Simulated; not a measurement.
# Co2N3: one candidate structure

Where does Co2N3 go from the start given, A-type sesquioxide type (P-3m1, No. 164)?

Program: an electronic-structure code. Level of theory: DFT PBE, scalar-relativistic, plane waves, PAW. These are calculated values, not measurements.

1 further run of the same task is left out (it didn't finish).

**1. The system as given**

Symmetry: P-3m1, No. 164, trigonal system. The conventional cell has a = 3.104 Å, b = 3.104 Å, c = 4.829 Å, α = 90.00°, β = 90.00°, γ = 120.00°. Around Co (site symmetry 3m) lie 7 N at 1.87 to 2.15 Å. Around N (site symmetry -3m) lie 6 Co at 2.15 Å. Around N (site symmetry 3m) lie 4 Co at 1.87 to 1.93 Å.

Coordinates:

```cif
data_structure
_symmetry_space_group_name_H-M 'P-3m1'
_symmetry_Int_Tables_number 164
_cell_length_a 3.1041
_cell_length_b 3.1041
_cell_length_c 4.8295
_cell_angle_alpha 90.000
_cell_angle_beta 90.000
_cell_angle_gamma 120.000
_cell_volume 40.30
loop_
_atom_site_label
_atom_site_type_symbol
_atom_site_symmetry_multiplicity
_atom_site_Wyckoff_symbol
_atom_site_fract_x
_atom_site_fract_y
_atom_site_fract_z
_atom_site_occupancy
Co1 Co 2 d 0.33333 0.66667 0.24500 1
N1 N 1 a 0.00000 0.00000 0.00000 1
N2 N 2 d 0.33333 0.66667 0.64500 1
```

**2. Probe: one point at the start**

Input file input.yaml:

```yaml
crystal:
  lattice:
    - [3.1041003278, 0.0, 0.0]
    - [-1.5520501639, 2.6882297397, 0.0]
    - [0.0, 0.0, 4.8294758906]
  atoms:
    - { symbol: Co, position: [0.3333333333, 0.6666666667, 0.245], spin: 3.0 }
    - { symbol: Co, position: [0.6666666667, 0.3333333333, 0.755], spin: 3.0 }
    - { symbol: "N", position: [0.0, 0.0, 0.0] }
    - { symbol: "N", position: [0.3333333333, 0.6666666667, 0.645] }
    - { symbol: "N", position: [0.6666666667, 0.3333333333, 0.355] }
basis:
  ecutwfc: 420
kpoints:
  mp_grid: { grid: [6, 6, 4] }
hamiltonian:
  xc: pbe
scf:
  occupations: { method: gaussian, width: 0.1 }
  lower_state_search: "off"
output:
  forces: true
  stress: true
  eigenvalues: true
  populations: true
magnetization:
  spin_polarized: true
```

On the command line:

```
dft run input.yaml --threads 1 --pin off --max-ram 2560MiB --backend cpu --events-out ev --progress --plain --runs-dir out
```

Output, shortened:

```text
[...]
SCF converged after 19 iterations
Magnetization: -0.0000 μB (24.5000 up, 24.5000 down)
Absolute magnetization: 0.0000 μB (∫|ρ↑−ρ↓|, with the PAW one-centre terms)
Spin contamination: 0.0000 ħ² per cell (⟨S²⟩ above its minimum at these occupations)
Per-site moments (μB) at R_I (Å): [(-4.141137565396437e-6, 0.7710585432343078), (-4.141137565290811e-6, 0.7710585432343077), (4.517149122131433e-6, 0.8858504764494484), (1.411716059019392e-6, 0.7710585432343077), (1.411716058867036e-6, 0.7710585432343078)]
Free energy (F): -11399.522446 eV
[...]
E sigma→0 (E₀):  -11399.514356 eV
Entropy (-TS):   -0.016180 eV (-3.236 meV/atom)
Fermi energy:    15.333962 eV
[...]
--- Forces (eV/Å), atoms counted from 1 ---
  atom   1  Co    -0.00000000    -0.00000000    -0.39889083
  atom   2  Co     0.00000000     0.00000000     0.39889083
  atom   3  N      0.00000000     0.00000000     0.00000000
  atom   4  N     -0.00000000     0.00000000    -0.46177195
  atom   5  N      0.00000000    -0.00000000     0.46177195
[...]
--- Stress (GPa, compression-positive) ---
        5.412998       0.000000       0.000000
       -0.000000       5.412998      -0.000000
        0.000000       0.000000      17.312484
  P = ⅓ Tr σ = 9.3795 GPa (93.795 kbar)
--- Band table (eV; the first three rows and the last of 48) ---
[...]
--- Löwdin populations: 5 sites ---
  site symbol       q [e]    m [muB]
     0     Co     16.0120    -0.0000
     1     Co     16.0120    -0.0000
     2      N      5.8280     0.0000
     3      N      5.4791     0.0000
     4      N      5.4791     0.0000
  spilling = 0.003873 (of n_electrons = 49.000000)
```

It took 11 s on 1 thread of AMD EPYC 7R43 (Zen 3), shared host; peak memory 0.38 GiB.

Site by site:

```
atom  Löwdin electrons
 Co1             16.01
 Co2             16.01
  N3              5.83
  N4              5.48
  N5              5.48
```

The Löwdin counts miss 0.19 of the 49 electrons, which the atomic orbitals do not span, so they are no charges.

From the probe: pressure 9.4 GPa, largest force 0.46 eV/Å, gap on this mesh none (metal). With stress or forces this large, a rough relaxation on a coarse mesh goes ahead of the careful one.

**3. Coarse relaxation**

Changes to input.yaml since step 2:

```diff
@@ -6,4 +6,4 @@
   atoms:
-    - { symbol: Co, position: [0.3333333333, 0.6666666667, 0.245], spin: 3.0 }
-    - { symbol: Co, position: [0.6666666667, 0.3333333333, 0.755], spin: 3.0 }
+    - { symbol: Co, position: [0.3333333333, 0.6666666667, 0.245] }
+    - { symbol: Co, position: [0.6666666667, 0.3333333333, 0.755] }
     - { symbol: "N", position: [0.0, 0.0, 0.0] }
@@ -24,4 +24,6 @@
   eigenvalues: true
-  populations: true
-magnetization:
-  spin_polarized: true
+relax:
+  adjacent_minimum: "off"
+  f_tol: 0.04
+  max_steps: 70
+  cell: { stress_tol: 0.4 }
```

On the command line:

```
dft run input.yaml --threads 1 --pin off --max-ram 2560MiB --backend cpu --events-out ev --progress --plain --runs-dir out
```

Output:

```text
Warning: RAYON_NUM_THREADS=1 ignored (pool sized by the plan → 1); use --threads N
Engine: dft, x86_64-unknown-linux-gnu
Pseudopotentials: kind: paw
Pseudopotential: Co, paw, valence charge 17, recommended cutoff 420 eV (normal), Co.paw
Pseudopotential: N, paw, valence charge 5, recommended cutoff 420 eV (normal), N.paw
Functional definition: PBE
  parameter kappa = 0.804
  parameter beta = 0.06672455060314922
  exchange = pbe_x(kappa = kappa, mu = beta*pi^2/3)
  correlation = pbe_c(beta = beta)
Crystal: 5 atoms, lattice volume = 40.300 Å³
Basis set: ecut = 420 eV, 773 PW (Γ), exchange–correlation on 48×48×72 points (8 copies of the dense FFT grid, shifted against one another)
Bands: 30, of which v1, the nominal top of the filled ones, is band 25 counted from 1 (24 counted from 0)
Symmetry: 12 space group operations
Space group: P-3m1 (ITA 164), of the structure as read, at distance tolerance 3.4e-5 Å
k-points: 24 of 144
Non-local potential: Co, projectors of the file, l = 0: 3, l = 1: 2, l = 2: 3, l = 3: 1
Non-local potential: N, projectors of the file, l = 0: 2, l = 1: 2, l = 2: 1
PAW form: soft (Blöchl's): semilocal exchange-correlation on the pseudo side does not see the compensation charge
PAW one-centre angular grid: Co, 590 points (default); XC on 64 Gauss nodes
PAW one-centre angular grid: N, 110 points (default); XC on 64 Gauss nodes
Initial density: superposition of atomic densities (neutral atoms: chi_scale 0, normalization atom), corrected by the library's trained network
Initial wavefunctions: pseudopotential atomic-orbital guess
Functional: x = pbe(κ = 0.804, μ = 0.2195149727645171), c = pbe(β = 0.06672455060314922)
SCF iter   1: F=—  HF=-11399.558306 eV  |F-HF|=—  |Δ(HF+E_count)|=         —  Δρ=2.45e-2  dr2=2.03e-1  ethr=1.77e-3  ⟨swp⟩=5.8  Hψ=2698  notcnv=0
preconditioner: auto → LDOS  [metal: Δε(μ)=0.062 eV  Ē_g=7.299 eV  σ=0.100 eV  W_gap=0.34  n_scr=22 (ndim 8)  ℏωp=33.6 eV  f_vac=0.011  D(μ)=2.80/eV (n_scr^D=34)  β→1.0]
SCF iter   2: F=—  HF=-11399.532967 eV  |F-HF|=—  |Δ(HF+E_count)|=   2.53e-2  Δρ=1.45e-2  dr2=2.54e-2  ethr=4.15e-4  ⟨swp⟩=2.5  Hψ=1188  notcnv=0  defer=14
SCF iter   3: F=—  HF=-11399.523344 eV  |F-HF|=—  |Δ(HF+E_count)|=   9.62e-3  Δρ=4.86e-3  dr2=4.97e-3  ethr=5.19e-5  ⟨swp⟩=2.3  Hψ=1251  notcnv=0  defer=14
SCF iter   4: F=—  HF=-11399.522521 eV  |F-HF|=—  |Δ(HF+E_count)|=   8.23e-4  Δρ=1.16e-3  dr2=2.30e-4  ethr=1.01e-5  ⟨swp⟩=2.3  Hψ=929  notcnv=0  defer=14
SCF iter   5: F=—  HF=-11399.522475 eV  |F-HF|=—  |Δ(HF+E_count)|=   4.64e-5  Δρ=2.98e-4  dr2=2.77e-5  ethr=4.70e-7  ⟨swp⟩=2.4  Hψ=1052  notcnv=0  defer=14
SCF iter   6: F=—  HF=-11399.522446 eV  |F-HF|=—  |Δ(HF+E_count)|=   2.85e-5  Δρ=6.68e-5  dr2=1.04e-6  ethr=5.65e-8  ⟨swp⟩=1.4  Hψ=751  notcnv=0  defer=14
SCF iter   7: F=-11399.522446 eV  HF=-11399.522446 eV  |F-HF|=3.86e-9  |Δ(HF+E_count)|=   1.85e-7  Δρ=9.53e-6  dr2=1.62e-8  ethr=2.04e-10  ⟨swp⟩=7.3  Hψ=3116  notcnv=0
SCF 1 converged in 7 iterations: F = -11399.522446 eV  dr2 = 1.62e-8
relax step   1: F+E_penalty+E_count = -11399.52244635 eV  Δ(F+E_penalty+E_count) = +0.000e0 eV  max|allowed force component| = 4.618e-1 eV/Å  Δτ_max = 0.0000 Å  P = +9.380 GPa  Ω = 40.300 Å³  (7 SCF iters, dr2 threshold 1.00e-7 eV, accepted)
[... from here on, the SCF cycles and remarks between the steps are left out ...]
relax step   2: F+E_penalty+E_count = -11399.62094652 eV  Δ(F+E_penalty+E_count) = -9.850e-2 eV  max|allowed force component| = 3.562e-1 eV/Å  Δτ_max = 0.0334 Å  P = +3.300 GPa  Ω = 41.172 Å³  energy of the carried Pulay correction = -4.184e-3 eV  (7 SCF iters, dr2 threshold 5.00e-7 eV, accepted)
relax step   3: F+E_penalty+E_count = -11399.65493474 eV  Δ(F+E_penalty+E_count) = -3.399e-2 eV  max|allowed force component| = 3.364e-1 eV/Å  Δτ_max = 0.0274 Å  P = -0.319 GPa  Ω = 41.674 Å³  energy of the carried Pulay correction = -6.551e-3 eV  (7 SCF iters, dr2 threshold 5.00e-7 eV, accepted)
relax step   4: F+E_penalty+E_count = -11399.68112384 eV  Δ(F+E_penalty+E_count) = -2.619e-2 eV  max|allowed force component| = 3.332e-1 eV/Å  Δτ_max = 0.0145 Å  P = -0.971 GPa  Ω = 41.718 Å³  energy of the carried Pulay correction = -6.759e-3 eV  (7 SCF iters, dr2 threshold 5.00e-7 eV, accepted)
relax step   5: F+E_penalty+E_count = -11399.86513247 eV  Δ(F+E_penalty+E_count) = -1.840e-1 eV  max|allowed force component| = 5.011e-1 eV/Å  Δτ_max = 0.0753 Å  P = +0.609 GPa  Ω = 41.138 Å³  energy of the carried Pulay correction = -4.023e-3 eV  (9 SCF iters, dr2 threshold 5.00e-7 eV, accepted)
relax step   6: F+E_penalty+E_count = -11399.98395881 eV  Δ(F+E_penalty+E_count) = -1.188e-1 eV  max|allowed force component| = 1.306e0 eV/Å  Δτ_max = 0.0787 Å  P = +4.242 GPa  Ω = 40.629 Å³  energy of the carried Pulay correction = -1.590e-3 eV  (8 SCF iters, dr2 threshold 5.00e-7 eV, accepted)
relax step   7: F+E_penalty+E_count = -11400.07745229 eV  Δ(F+E_penalty+E_count) = -9.349e-2 eV  max|allowed force component| = 3.985e-1 eV/Å  Δτ_max = 0.0419 Å  P = +3.594 GPa  Ω = 41.128 Å³  energy of the carried Pulay correction = -3.974e-3 eV  (8 SCF iters, dr2 threshold 5.00e-7 eV, accepted)
relax step   8: F+E_penalty+E_count = -11400.08725804 eV  Δ(F+E_penalty+E_count) = -9.806e-3 eV  max|allowed force component| = 1.095e-1 eV/Å  Δτ_max = 0.0152 Å  P = -0.807 GPa  Ω = 41.819 Å³  energy of the carried Pulay correction = -7.231e-3 eV  (7 SCF iters, dr2 threshold 5.00e-7 eV, accepted)
relax step   9: F+E_penalty+E_count = -11400.08815748 eV  Δ(F+E_penalty+E_count) = -8.994e-4 eV  max|allowed force component| = 6.872e-2 eV/Å  Δτ_max = 0.0031 Å  P = -1.357 GPa  Ω = 41.886 Å³  energy of the carried Pulay correction = -7.542e-3 eV  (6 SCF iters, dr2 threshold 5.00e-7 eV, accepted)
relax step  10: F+E_penalty+E_count = -11400.09139592 eV  Δ(F+E_penalty+E_count) = -3.238e-3 eV  max|allowed force component| = 2.567e-2 eV/Å  Δτ_max = 0.0045 Å  P = +0.718 GPa  Ω = 41.656 Å³  energy of the carried Pulay correction = -6.467e-3 eV  (6 SCF iters, dr2 threshold 5.00e-7 eV, accepted)
relax step  11: F+E_penalty+E_count = -11400.09123624 eV  Δ(F+E_penalty+E_count) = +1.597e-4 eV  max|allowed force component| = 2.933e-3 eV/Å  Δτ_max = 0.0009 Å  P = -0.013 GPa  Ω = 41.738 Å³  energy of the carried Pulay correction = -6.848e-3 eV  (5 SCF iters, dr2 threshold 5.00e-7 eV, accepted)
relax step  12: F+E_penalty+E_count = -11400.29507287 eV  Δ(F+E_penalty+E_count) = -2.038e-1 eV  max|allowed force component| = 6.062e-2 eV/Å  Δτ_max = 0.0000 Å  P = +6.133 GPa  Ω = 41.738 Å³  stress off target by 1.65e1 GPa  SCF on the basis re-selected at this cell (its energy is not comparable with the rows above)  (8 SCF iters)
relax step  13: F+E_penalty+E_count = -11400.44321306 eV  Δ(F+E_penalty+E_count) = -1.481e-1 eV  max|allowed force component| = 1.208e-1 eV/Å  Δτ_max = 0.0438 Å  P = +4.650 GPa  Ω = 42.899 Å³  energy of the carried Pulay correction = -5.961e-3 eV  (6 SCF iters, dr2 threshold 5.00e-7 eV, accepted)
relax step  14: F+E_penalty+E_count = -11400.53204093 eV  Δ(F+E_penalty+E_count) = -8.883e-2 eV  max|allowed force component| = 1.581e-1 eV/Å  Δτ_max = 0.0294 Å  P = +2.720 GPa  Ω = 44.088 Å³  energy of the carried Pulay correction = -1.393e-2 eV  (8 SCF iters, dr2 threshold 5.00e-7 eV, accepted)
relax step  15: F+E_penalty+E_count = -11400.55671593 eV  Δ(F+E_penalty+E_count) = -2.467e-2 eV  max|allowed force component| = 8.161e-2 eV/Å  Δτ_max = 0.0359 Å  P = +0.709 GPa  Ω = 45.348 Å³  energy of the carried Pulay correction = -2.489e-2 eV  (8 SCF iters, dr2 threshold 5.00e-7 eV, accepted)
relax step  16: F+E_penalty+E_count = -11400.55587151 eV  Δ(F+E_penalty+E_count) = +8.444e-4 eV  max|allowed force component| = 1.370e-2 eV/Å  Δτ_max = 0.0031 Å  P = -0.336 GPa  Ω = 45.463 Å³  energy of the carried Pulay correction = -2.609e-2 eV  (6 SCF iters, dr2 threshold 5.00e-7 eV, accepted)
relax step  17: F+E_penalty+E_count = -11400.63596113 eV  Δ(F+E_penalty+E_count) = -8.009e-2 eV  max|allowed force component| = 1.808e-2 eV/Å  Δτ_max = 0.0000 Å  P = +1.224 GPa  Ω = 45.463 Å³  stress off target by 4.89e0 GPa  SCF on the basis re-selected at this cell (its energy is not comparable with the rows above)  (9 SCF iters)
relax step  18: F+E_penalty+E_count = -11400.66575908 eV  Δ(F+E_penalty+E_count) = -2.980e-2 eV  max|allowed force component| = 4.305e-2 eV/Å  Δτ_max = 0.0265 Å  P = +1.246 GPa  Ω = 46.378 Å³  energy of the carried Pulay correction = -4.238e-3 eV  (7 SCF iters, dr2 threshold 5.00e-7 eV, accepted)
relax step  19: F+E_penalty+E_count = -11400.67101717 eV  Δ(F+E_penalty+E_count) = -5.258e-3 eV  max|allowed force component| = 4.097e-2 eV/Å  Δτ_max = 0.0403 Å  P = -0.541 GPa  Ω = 47.955 Å³  energy of the carried Pulay correction = -1.403e-2 eV  (6 SCF iters, dr2 threshold 5.00e-7 eV, accepted)
relax step  20: F+E_penalty+E_count = -11400.67191097 eV  Δ(F+E_penalty+E_count) = -8.938e-4 eV  max|allowed force component| = 5.056e-2 eV/Å  Δτ_max = 0.0086 Å  P = +0.055 GPa  Ω = 48.215 Å³  energy of the carried Pulay correction = -1.579e-2 eV  (6 SCF iters, dr2 threshold 5.00e-7 eV, accepted)
relax step  21: F+E_penalty+E_count = -11400.67187552 eV  Δ(F+E_penalty+E_count) = +3.545e-5 eV  max|allowed force component| = 7.376e-3 eV/Å  Δτ_max = 0.0023 Å  P = +0.001 GPa  Ω = 48.240 Å³  energy of the carried Pulay correction = -1.598e-2 eV  (6 SCF iters, dr2 threshold 1.60e-7 eV, accepted)
relax step  22: F+E_penalty+E_count = -11400.69825068 eV  Δ(F+E_penalty+E_count) = -2.638e-2 eV  max|allowed force component| = 1.133e-2 eV/Å  Δτ_max = 0.0000 Å  P = +0.293 GPa  Ω = 48.240 Å³  stress off target by 1.33e0 GPa  SCF on the basis re-selected at this cell (its energy is not comparable with the rows above)  (10 SCF iters)
relax step  23: F+E_penalty+E_count = -11400.70079522 eV  Δ(F+E_penalty+E_count) = -2.545e-3 eV  max|allowed force component| = 3.045e-3 eV/Å  Δτ_max = 0.0223 Å  P = +0.368 GPa  Ω = 49.016 Å³  energy of the carried Pulay correction = -3.392e-3 eV  (7 SCF iters, dr2 threshold 5.00e-7 eV, accepted)
relax step  24: F+E_penalty+E_count = -11400.69817780 eV  Δ(F+E_penalty+E_count) = +2.617e-3 eV  max|allowed force component| = 2.903e-3 eV/Å  Δτ_max = 0.0258 Å  P = +0.071 GPa  Ω = 49.998 Å³  energy of the carried Pulay correction = -8.491e-3 eV  (7 SCF iters, dr2 threshold 5.00e-7 eV, accepted)
relax step  25: F+E_penalty+E_count = -11400.70867118 eV  Δ(F+E_penalty+E_count) = -1.049e-2 eV  max|allowed force component| = 4.088e-3 eV/Å  Δτ_max = 0.0000 Å  P = +0.134 GPa  Ω = 49.998 Å³  stress off target by 4.56e-1 GPa  SCF on the basis re-selected at this cell (its energy is not comparable with the rows above)  (7 SCF iters)
relax step  26: F+E_penalty+E_count = -11400.70722984 eV  Δ(F+E_penalty+E_count) = +1.441e-3 eV  max|allowed force component| = 9.844e-3 eV/Å  Δτ_max = 0.0203 Å  P = +0.176 GPa  Ω = 50.730 Å³  energy of the carried Pulay correction = -3.116e-3 eV  (7 SCF iters, dr2 threshold 5.00e-7 eV, accepted)
relax step  27: F+E_penalty+E_count = -11400.70481126 eV  Δ(F+E_penalty+E_count) = +2.419e-3 eV  max|allowed force component| = 4.964e-3 eV/Å  Δτ_max = 0.0139 Å  P = -0.079 GPa  Ω = 51.309 Å³  energy of the carried Pulay correction = -5.897e-3 eV  (8 SCF iters, accepted)
relax step  28: F+E_penalty+E_count = -11400.71128886 eV  Δ(F+E_penalty+E_count) = -6.478e-3 eV  max|allowed force component| = 4.989e-3 eV/Å  Δτ_max = 0.0000 Å  P = -0.062 GPa  Ω = 51.309 Å³  stress off target by 1.64e-1 GPa  SCF on the basis re-selected at this cell (its energy is not comparable with the rows above)  (7 SCF iters)
basis re-selected at this cell: Δ(F+E_penalty+E_count) = -6.478e-3 eV, ΔP = +0.017 GPa vs the last step (what re-selecting the basis moved, of the pressure what is left beyond the Pulay correction that the steps carried, after the strain that the cell walked since its last selection, with what the two solves' SCF thresholds leave and, on support functions, any second-order correction that the steps lacked; it is no measure of the basis error at this ecutwfc). This SCF's stress stands 1.64e-1 GPa from its target on what of the cell is left free (relax.cell.stress_tol is 4.00e-1 GPa) and its largest allowed force component is 4.99e-3 eV/Å (relax.f_tol is 4.00e-2 eV/Å): within both
SCF converged after 7 iterations
Free energy (F): -11400.711289 eV
Harris-Foulkes:  -11400.711289 eV  (|F-HF|=4.91e-10)
Internal energy: -11400.694324 eV  (E = F + TS)
E sigma→0 (E₀):  -11400.702806 eV
Entropy (-TS):   -0.016965 eV (-3.393 meV/atom)
Fermi energy:    10.477456 eV
--- Per-component energies (eV) ---
  E_band       = -762.022046
  E_kinetic    = 1289.074431
  E_local      = -10062.739940  (includes V_loc(G=0)·N_el)
  E_nonlocal   = 1038.333883
  E_hartree    = 4313.615147
  E_xc         = -495.863895
  E_vxc        = -636.337443  (∫ρ·V_xc dr)
  E_paw        = -3401.800439  (= ΣΔE_a)
  E_vpaw       = -1017.584985  (= ΣTr[D̂ρ^β])
  E_aug_tail   = 0.000431  (compensation charges beyond the density's cutoff)
  E_ewald      = -4081.313942
  E_smearing   = -0.016965  (= −TS)
  E_closure    = -0.000000  (closes the sum)
  Σ components = -11400.711289   (vs F -11400.711289, Δ=0.00e0)
--- Forces (eV/Å), atoms counted from 1 ---
  atom   1  Co     0.00000000     0.00000000     0.00024306
  atom   2  Co    -0.00000000    -0.00000000    -0.00024306
  atom   3  N     -0.00000000     0.00000000     0.00000000
  atom   4  N     -0.00000000    -0.00000000     0.00498894
  atom   5  N      0.00000000     0.00000000    -0.00498894
  max |Σ_I F_I| component: 1.12e-30 eV/Å
--- Stress (GPa, compression-positive) ---
       -0.164464      -0.000000       0.000000
       -0.000000      -0.164464      -0.000000
        0.000000      -0.000000       0.142506
  P = ⅓ Tr σ = -0.0621 GPa (-0.621 kbar)
--- Band table (eV; the first three rows and the last of 24) ---
  k-point 0: bands = ["-85.4669", "-85.4659", "-48.7857", "-48.7857", "-48.7846", "-48.7846", "-48.5870", "-48.5730", "-6.7348", "-5.4893", "-3.5485", "4.4425", "4.8531", "4.8531", "5.2492", "5.2492", "5.3920", "8.4378", "8.4378", "8.5827", "8.5926", "8.5926", "10.4184", "10.4184", "10.6923", "11.6745", "13.4593", "13.4593", "14.1994", "14.1994"]
[... 3 lines left out ...]
--- Relaxed structure (23 steps of the walk, 23 accepted, 5 SCFs on fresh bases) ---
  F+E_penalty+E_count = -11400.71128886 eV   max|allowed force component| = 4.989e-3 eV/Å   (the final SCF, on the basis selected at the relaxed cell)
  cell:  # Å, volume = 51.3085 Å³
    - [2.8295634721961753, -5.427313195739996e-33, 1.0195673579166499e-16]
    - [-1.4147817360980877, 2.4504738485423907, -5.097836789583249e-17]
    - [1.5862811938992638e-16, -3.9880180162368475e-32, 7.399803261157483]
  atoms:
    - { symbol: Co, position: [0.3333333333333333, 0.6666666666666666, 0.18066749839883775] }
    - { symbol: Co, position: [0.6666666666666667, 0.3333333333333333, 0.8193325016011623] }
    - { symbol: N, position: [6.6630363241313e-34, 8.644928786689866e-34, 8.08188695701907e-20] }
    - { symbol: N, position: [0.3333333333333333, 0.6666666666666666, 0.718736441220328] }
    - { symbol: N, position: [0.6666666666666666, 0.3333333333333333, 0.28126355877967213] }
```

Run time: 1.8 min. Hardware: 1 thread of AMD EPYC 7R43 (Zen 3), shared host; peak memory 0.39 GiB.

Relaxation path:

| step | energy from step 1 (eV/cell) | largest force component (eV/Å) | pressure (GPa) | volume (Å³) |
| --- | --- | --- | --- | --- |
| 1 | 0.0000 | 0.4618 | 9.38 | 40.30 |
| 2 | -0.0985 | 0.3562 | 3.30 | 41.17 |
| 3 | -0.1325 | 0.3364 | -0.32 | 41.67 |
| 4 | -0.1587 | 0.3332 | -0.97 | 41.72 |
| 5 | -0.3427 | 0.5011 | 0.61 | 41.14 |
| 6 | -0.4615 | 1.3064 | 4.24 | 40.63 |
| 7 | -0.5550 | 0.3985 | 3.59 | 41.13 |
| 8 | -0.5648 | 0.1095 | -0.81 | 41.82 |
| 9 | -0.5657 | 0.0687 | -1.36 | 41.89 |
| 10 | -0.5689 | 0.0257 | 0.72 | 41.66 |
| 11 | -0.5688 | 0.0029 | -0.01 | 41.74 |
| 12 | -0.7726 | 0.0606 | 6.13 | 41.74 |
| 13 | -0.9208 | 0.1208 | 4.65 | 42.90 |
| 14 | -1.0096 | 0.1581 | 2.72 | 44.09 |
| 15 | -1.0343 | 0.0816 | 0.71 | 45.35 |
| 16 | -1.0334 | 0.0137 | -0.34 | 45.46 |
| 17 | -1.1135 | 0.0181 | 1.22 | 45.46 |
| 18 | -1.1433 | 0.0431 | 1.25 | 46.38 |
| 19 | -1.1486 | 0.0410 | -0.54 | 47.96 |
| 20 | -1.1495 | 0.0506 | 0.06 | 48.22 |
| 21 | -1.1494 | 0.0074 | 0.00 | 48.24 |
| 22 | -1.1758 | 0.0113 | 0.29 | 48.24 |
| 23 | -1.1783 | 0.0030 | 0.37 | 49.02 |
| 24 | -1.1757 | 0.0029 | 0.07 | 50.00 |
| 25 | -1.1862 | 0.0041 | 0.13 | 50.00 |
| 26 | -1.1848 | 0.0098 | 0.18 | 50.73 |
| 27 | -1.1824 | 0.0050 | -0.08 | 51.31 |
| 28 | -1.1888 | 0.0050 | -0.06 | 51.31 |

Step 1 is the start. Steps 12, 17, 22, 25, 28 each repeat the geometry before them on a plane-wave basis chosen anew, so the energy can jump there without any move. The walk judges its steps with a correction for the finite basis (Pulay term) that this column leaves out, so accepted steps can climb here and lower ones be refused.

|  | before | after | change |
| --- | --- | --- | --- |
| a (Å) | 3.104 | 2.830 | -8.8 % |
| b (Å) | 3.104 | 2.830 | -8.8 % |
| c (Å) | 4.829 | 7.400 | +53.2 % |
| volume (Å³/atom) | 8.06 | 10.26 | +27.3 % |
| shortest distance (Å) | 1.869 | 1.795 | -4.0 % |
| space group (0.01 Å) | P-3m1 | P-3m1 | same |

The end holds layers, chains or molecules that no bond joins, and this functional has no dispersion term, so the space between them comes out too large.

The run keeps the 12 symmetry operations of the start, so it could not have lowered the symmetry.

[end of part 1 of 2]
